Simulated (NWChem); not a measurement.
A series in which one site is exchanged, each optimised at B3LYP/6-31G* with NWChem, gas phase unless a solvent is named. Pople sets run with spherical d functions. This build's default masses of Se (78.918 u) and Br (79.917 u) are each other's, which moves their modes by up to 0.6 %.

A: CC(C)(Cl)Br (C₃H₆BrCl; site = Br)
B: CC(C)Cl (C3H7Cl; site = H)
C: CC(C)(Cl)Cl (C₃H₆Cl₂; site = Cl)
D: FC(Cl)(C)C (C$_{3}$H$_{6}$ClF; site = F)

```json
[
 {"quantity": "orbital gap (eV), B3LYP/6-31G*", "A": "6.66", "B": "(withheld)", "C": "7.79", "D": "8.55"},
 {"quantity": "static polarisability, B3LYP/def2-SVPD (bohr³)", "A": "76.2", "B": "(withheld)", "C": "68.0", "D": "54.8"},
 {"quantity": "lowest singlet excitation, B3LYP/def2-SVPD, TDA (eV)", "A": "5.42", "B": "6.99", "C": "6.52", "D": "6.99"},
 {"quantity": "SMD solvation free energy in n-hexane, B3LYP/6-31G* (kcal/mol)", "A": "-5.3", "B": "(withheld)", "C": "-4.7", "D": "-3.7"}
]
```

Question: Complete the blanks.

Answer: 
- orbital gap (eV), B3LYP/6-31G*, B: 8.56
- static polarisability, B3LYP/def2-SVPD (bohr³), B: 54.5
- SMD solvation free energy in n-hexane, B3LYP/6-31G* (kcal/mol), B: -3.9
